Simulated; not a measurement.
# SrRe: a trial structure relaxed, part 3 of 3

Aim: relax a trial structure of SrRe and see where it ends.

DFT PBE, scalar-relativistic, plane waves, PAW. Earlier steps stand in the parts before.

**6. Changed: mp_grid.grid [5, 5, 5], occupations.method fermi_dirac, occupations.width 0.005**

The input, input.yaml:

```yaml
crystal:
  lattice:
    - [0.0, 3.1696515587, 3.1696515587]
    - [3.1696515587, 0.0, 3.1696515587]
    - [3.1696515587, 3.1696515587, 0.0]
  atoms:
    - { symbol: Sr, position: [0.0, 0.0, 0.0] }
    - { symbol: Re, position: [0.5, 0.5, 0.5], spin: 2.95 }
basis:
  ecutwfc: 420
kpoints:
  mp_grid: { grid: [5, 5, 5] }
hamiltonian:
  xc: pbe
scf:
  occupations: { method: fermi_dirac, width: 0.005 }
output:
  forces: true
  eigenvalues: true
  stress: true
magnetization:
  spin_polarized: true
```

The run is started by

```console
$ dft run input.yaml --threads 1 --pin off --max-ram 2048MiB --backend cpu --events-out ev --progress --plain --runs-dir out
```

Standard output:

```text
Warning: RAYON_NUM_THREADS=1 ignored (pool sized by the plan → 1); use --threads N
Engine: dft, aarch64-unknown-linux-gnu
Pseudopotentials: kind: paw
Pseudopotential: Sr, paw, valence charge 10, recommended cutoff 420 eV (normal), Sr.paw
Pseudopotential: Re, paw, valence charge 15, recommended cutoff 420 eV (normal), Re.paw
Functional definition: PBE
  parameter kappa = 0.804
  parameter beta = 0.06672455060314922
  exchange = pbe_x(kappa = kappa, mu = beta*pi^2/3)
  correlation = pbe_c(beta = beta)
Crystal: 2 atoms, lattice volume = 63.689 Å³
Basis set: ecut = 420 eV, 1243 PW (Γ), exchange–correlation on 60×60×60 points (8 copies of the dense FFT grid, shifted against one another)
Bands: 18, of which v1, the nominal top of the filled ones, is band 13 counted from 1 (12 counted from 0)
Symmetry: 48 space group operations
Space group: Fm-3m (ITA 225), of the structure as read, at distance tolerance 4.0e-5 Å
Magnetic group: BNS 225.116 (UNI 1618), of the structure as read, at distance tolerance 4.0e-5 Å
k-points: 10 of 125
Non-local potential: Sr, projectors of the file, l = 0: 3, l = 1: 2, l = 2: 2
Non-local potential: Re, projectors of the file, l = 0: 3, l = 1: 2, l = 2: 2, l = 3: 1
PAW form: soft (Blöchl's): semilocal exchange-correlation on the pseudo side does not see the compensation charge
PAW one-centre angular grid: Sr, 110 points (default); XC on 64 Gauss nodes
PAW one-centre angular grid: Re, 590 points (default); XC on 64 Gauss nodes
Initial density: superposition of atomic densities (chi_scale 0.1, normalization cell, long waves kept (reshape's long-wave potential 0.00 eV rms))
Starting moments: Σ|m| = 2.95 μB on 1 of 2 sites
Initial wavefunctions: pseudopotential atomic-orbital guess
Functional: x = pbe(κ = 0.804, μ = 0.2195149727645171), c = pbe(β = 0.06672455060314922)
SCF iter   1: F=—  HF=-14408.150177 eV  |F-HF|=—  |Δ(HF+E_count)|=         —  Δρ=2.44e-2 (↑2.44e-2 ↓1.86e-2)  dr2=2.49e0  dr2_m=1.52e-2  M=3.000 μB ∫|m|=3.038 μB  β_m=0.30  ethr=3.10e-3  ⟨swp⟩=7.0  Hψ=2138  notcnv=0
Mixer restart at iter 1: flushing history
preconditioner: auto → none  [insulator: Δε(μ)=0.062 eV  Ē_g=3.710 eV  σ=0.005 eV  W_gap=0.82  n_scr=14 (ndim 8)  ℏωp=14.0 eV  f_vac=0.000  D(μ)=6.62/eV (n_scr^D=88)  ε∞_Penn≈15.2]
SCF iter   2: F=—  HF=-14407.221817 eV  |F-HF|=—  |Δ(HF+E_count)|=   9.28e-1  Δρ=6.98e-3 (↑6.98e-3 ↓4.76e-3)  dr2=6.07e-2  dr2_m=9.58e-3  M=3.000 μB ∫|m|=3.096 μB  β_m=0.31  ethr=3.10e-3  ⟨swp⟩=3.5  Hψ=856  notcnv=0  defer=11
SCF iter   3: F=—  HF=-14407.330036 eV  |F-HF|=—  |Δ(HF+E_count)|=   1.08e-1  Δρ=5.73e-3 (↑5.73e-3 ↓2.93e-3)  dr2=2.91e-2  dr2_m=6.36e-3  M=3.000 μB ∫|m|=3.121 μB  β_m=0.58  ethr=2.43e-4  ⟨swp⟩=2.8  Hψ=611  notcnv=0  defer=11
SCF iter   4: F=—  HF=-14407.516207 eV  |F-HF|=—  |Δ(HF+E_count)|=   1.86e-1  Δρ=1.90e-3 (↑1.90e-3 ↓6.33e-4)  dr2=3.11e-3  dr2_m=7.73e-4  M=3.000 μB ∫|m|=3.182 μB  β_m=0.70  ethr=1.16e-4  ⟨swp⟩=3.0  Hψ=682  notcnv=0  defer=11
SCF iter   5: F=—  HF=-14407.528509 eV  |F-HF|=—  |Δ(HF+E_count)|=   1.23e-2  Δρ=3.95e-4 (↑3.95e-4 ↓3.05e-4)  dr2=1.87e-5  dr2_m=6.21e-5  M=3.000 μB ∫|m|=3.211 μB  β_m=0.84  ethr=1.24e-5  ⟨swp⟩=3.1  Hψ=692  notcnv=0  defer=11
SCF iter   6: F=—  HF=-14407.528758 eV  |F-HF|=—  |Δ(HF+E_count)|=   2.49e-4  Δρ=1.26e-4 (↑6.21e-5 ↓1.26e-4)  dr2=9.12e-6  dr2_m=4.85e-6  M=3.000 μB ∫|m|=3.221 μB  β_m=0.92  ethr=7.49e-8  ⟨swp⟩=3.0  Hψ=774  notcnv=0  defer=11
SCF iter   7: F=—  HF=-14407.528776 eV  |F-HF|=—  |Δ(HF+E_count)|=   1.80e-5  Δρ=1.28e-5 (↑1.28e-5 ↓5.09e-6)  dr2=1.11e-7  dr2_m=2.94e-8  M=3.000 μB ∫|m|=3.224 μB  β_m=0.94  ethr=3.65e-8  ⟨swp⟩=2.2  Hψ=594  notcnv=0  defer=11
SCF iter   8: F=-14407.528776 eV  HF=-14407.528776 eV  |F-HF|=1.04e-10  |Δ(HF+E_count)|=   1.59e-8  Δρ=1.17e-6 (↑7.88e-7 ↓1.17e-6)  dr2=1.22e-9  dr2_m=3.77e-10  M=3.000 μB ∫|m|=3.224 μB  ethr=4.00e-10  ⟨swp⟩=5.4  Hψ=1503  notcnv=0
SCF 1 converged in 8 iterations: F = -14407.528776 eV  dr2 = 1.22e-9
SCF converged after 8 iterations
Magnetization: 3.0000 μB (14.0000 up, 11.0000 down)
Absolute magnetization: 3.2212 μB (∫|ρ↑−ρ↓|, with the PAW one-centre terms)
Spin contamination: 0.1086 ħ² per cell (⟨S²⟩ above its minimum at these occupations)
Per-site moments (μB) at R_I (Å): [(0.0007779980242175428, 1.3074812679637502), (2.737328582553442, 1.3074812679637502)]
Free energy (F): -14407.528776 eV
Harris-Foulkes:  -14407.528776 eV  (|F-HF|=1.04e-10)
Internal energy: -14407.528238 eV  (E = F + TS)
E sigma→0 (E₀):  -14407.528507 eV
Entropy (-TS):   -0.000538 eV (-0.269 meV/atom)
Fermi energy:    9.031415 eV
--- Per-component energies (eV) ---
  E_band       = -361.898715
  E_kinetic    = 780.459732
  E_local      = -2156.131715  (includes V_loc(G=0)·N_el)
  E_nonlocal   = 259.603019
  E_hartree    = 699.994973
  E_xc         = -571.761682
  E_vxc        = -459.108147  (∫ρ·V_xc dr)
  E_paw        = -11356.046374  (= ΣΔE_a)
  E_vpaw       = -186.712923  (= ΣTr[D̂ρ^β])
  E_aug_tail   = -0.000083  (compensation charges beyond the density's cutoff)
  E_ewald      = -2063.646107
  E_smearing   = -0.000538  (= −TS)
  E_closure    = 0.000000  (closes the sum)
  Σ components = -14407.528776   (vs F -14407.528776, Δ=0.00e0)
--- Forces (eV/Å), atoms counted from 1 ---
  atom   1  Sr    -0.00000000     0.00000000    -0.00000000
  atom   2  Re     0.00000000    -0.00000000     0.00000000
  max |Σ_I F_I| component: 4.39e-29 eV/Å
--- Stress (GPa, compression-positive) ---
       -0.087363      -0.000000       0.000000
        0.000000      -0.087363      -0.000000
        0.000000       0.000000      -0.087363
  P = ⅓ Tr σ = -0.0874 GPa (-0.874 kbar)
--- Band table (eV; the first three rows and the last of 20) ---
  k-point 0 ↑: bands = ["-70.7832", "-32.8937", "-32.8937", "-32.8937", "-25.5246", "-7.5539", "-7.5539", "-7.5539", "4.0347", "7.0345", "7.0345", "7.1926", "7.1926", "7.1926", "14.5107", "14.5107", "14.5107", "15.9770"]
  k-point 1 ↑: bands = ["-70.7832", "-32.8952", "-32.8939", "-32.8939", "-25.5201", "-7.6212", "-7.5707", "-7.5707", "4.6455", "7.2055", "7.2729", "7.2729", "7.4279", "7.4279", "12.3477", "13.2945", "13.2945", "14.8094"]
  k-point 2 ↑: bands = ["-70.7832", "-32.8977", "-32.8941", "-32.8941", "-25.5128", "-7.7261", "-7.5976", "-7.5976", "6.0960", "7.4800", "7.6548", "7.6548", "8.0204", "8.0204", "9.3916", "11.5402", "11.5402", "14.6067"]
  k-point 9 ↓: bands = ["-69.5898", "-31.3174", "-31.3162", "-31.3155", "-25.5134", "-7.6939", "-7.6473", "-7.6326", "7.4463", "8.1355", "8.9148", "8.9524", "9.5701", "10.0177", "10.8343", "12.0672", "12.1815", "14.6836"]
```

Wall time 1.8 s (1 thread of Arm Neoverse V2, shared host); peak memory 0.29 GiB.

```csv
run,ending,energy change,pressure (GPa),gap (eV),abs. moment (μB),force (eV/Å),cycles,time
step 5,converged,0,0.0,0.00,3.30,0.00,-,65 s
variant,converged,+10.6 meV/atom (σ→0),-0.1,0.00,3.22,0.00,8,1.8 s
```

Changing the k-point mesh and smearing moves the energy by +10.6 meV/atom (σ→0 values), and the absolute moment goes from 3.30 to 3.22 μB. More than one kind of setting changed, and this run alone doesn't tell their shares apart. These settings are too coarse to quote as the system's properties.

**7. Relaxation repeated from the relaxed cell**

The input, input.yaml:

```yaml
crystal:
  lattice:
    - [0.0, 3.1696515587, 3.1696515587]
    - [3.1696515587, 0.0, 3.1696515587]
    - [3.1696515587, 3.1696515587, 0.0]
  atoms:
    - { symbol: Sr, position: [0.0, 0.0, 0.0] }
    - { symbol: Re, position: [0.5, 0.5, 0.5], spin: 3.07 }
basis:
  ecutwfc: 420
kpoints:
  mp_grid: { grid: [16, 16, 16] }
hamiltonian:
  xc: pbe
scf:
  occupations: { method: gaussian, width: 0.1 }
output:
  forces: true
  stress: true
  eigenvalues: true
  populations: true
magnetization:
  spin_polarized: true
relax:
  adjacent_minimum: "off"
  f_tol: 0.01
  max_steps: 80
  cell: { stress_tol: 0.05 }
```

The run is started by

```console
$ dft run input.yaml --threads 1 --pin off --max-ram 2048MiB --backend cpu --events-out ev --progress --plain --runs-dir out
```

Standard output, shortened:

```text
Warning: RAYON_NUM_THREADS=1 ignored (pool sized by the plan → 1); use --threads N
[...]
Pseudopotentials: kind: paw
Pseudopotential: Sr, paw, valence charge 10, recommended cutoff 420 eV (normal), Sr.paw
Pseudopotential: Re, paw, valence charge 15, recommended cutoff 420 eV (normal), Re.paw
Functional definition: PBE
[...]
Crystal: 2 atoms, lattice volume = 63.689 Å³
[...]
  cell:  # Å, volume = 63.6890 Å³
    - [0.0, 3.1696515587, 3.1696515587]
    - [3.1696515587, 0.0, 3.1696515587]
    - [3.1696515587, 3.1696515587, 0.0]
  atoms:
    - { symbol: Sr, position: [0.0, 0.0, 0.0] }
    - { symbol: Re, position: [0.5, 0.5, 0.5] }
--- Löwdin populations: 2 sites ---
  site symbol       q [e]    m [muB]
     0     Sr      8.7684    -0.0934
     1     Re     15.7226     3.3087
  spilling = 0.020358 (of n_electrons = 25.000000)
```

Wall time 42 s (1 thread of Arm Neoverse V2, shared host); peak memory 0.54 GiB.

Relaxation path:

| step | energy from step 1 (eV/cell) | largest force component (eV/Å) | pressure (GPa) | volume (Å³) |
| --- | --- | --- | --- | --- |
| 1 | 0.0000 | 0.0000 | -0.01 | 63.69 |
| 2 | 0.0000 | 0.0000 | -0.01 | 63.69 |

Step 1 is the start. Step 2 repeats the geometry before it on a plane-wave basis chosen anew for that cell, so its energy need not be comparable with the rows above.

Lengths and angles in the start's conventional setting:

|  | before | after | change |
| --- | --- | --- | --- |
| a (Å) | 6.339 | 6.339 | 0.0 % |
| b (Å) | 6.339 | 6.339 | 0.0 % |
| c (Å) | 6.339 | 6.339 | 0.0 % |
| volume (Å³/atom) | 31.84 | 31.84 | 0.0 % |
| shortest distance (Å) | 3.170 | 3.170 | 0.0 % |
| space group (0.01 Å) | Fm-3m | Fm-3m | same |

Forces and stress were held to the start's 48 operations: a distortion of lower symmetry was not tested.

By site:

```csv
atom,moment in the atom's sphere (μB),Löwdin electrons
Sr1,0.01,8.77
Re2,2.79,15.72
```

The Löwdin counts miss 0.51 of the 25 electrons, which the atomic orbitals do not span, so they are no charges.

**8. Summary of results**

The summary covers parts 1 to 3. Changes of volume or cell count from the first structure of part 1.

| quantity | value |
| --- | --- |
| symmetry at the end (tolerance 0.05 Å) | space group Fm-3m (No. 225) |
| conventional cell | a = 6.339 Å, b = 6.339 Å, c = 6.339 Å, α = 90.00°, β = 90.00°, γ = 90.00° |
| volume | 31.84 Å³/atom |
| energy over the elements | +2.37 eV/atom |
| gap on the mesh | none (metal) |
| total moment | 3.11 μB/cell |

In words: The space group Fm-3m (No. 225) is kept, and the volume per atom grows by 37.3 % from the first guess. With a positive formation energy it can't be a ground state. No finished test with a distortion of lower symmetry is shown, so the end may be a saddle point. Spin-orbit coupling is left out for Re. Other magnetic orders were not searched.
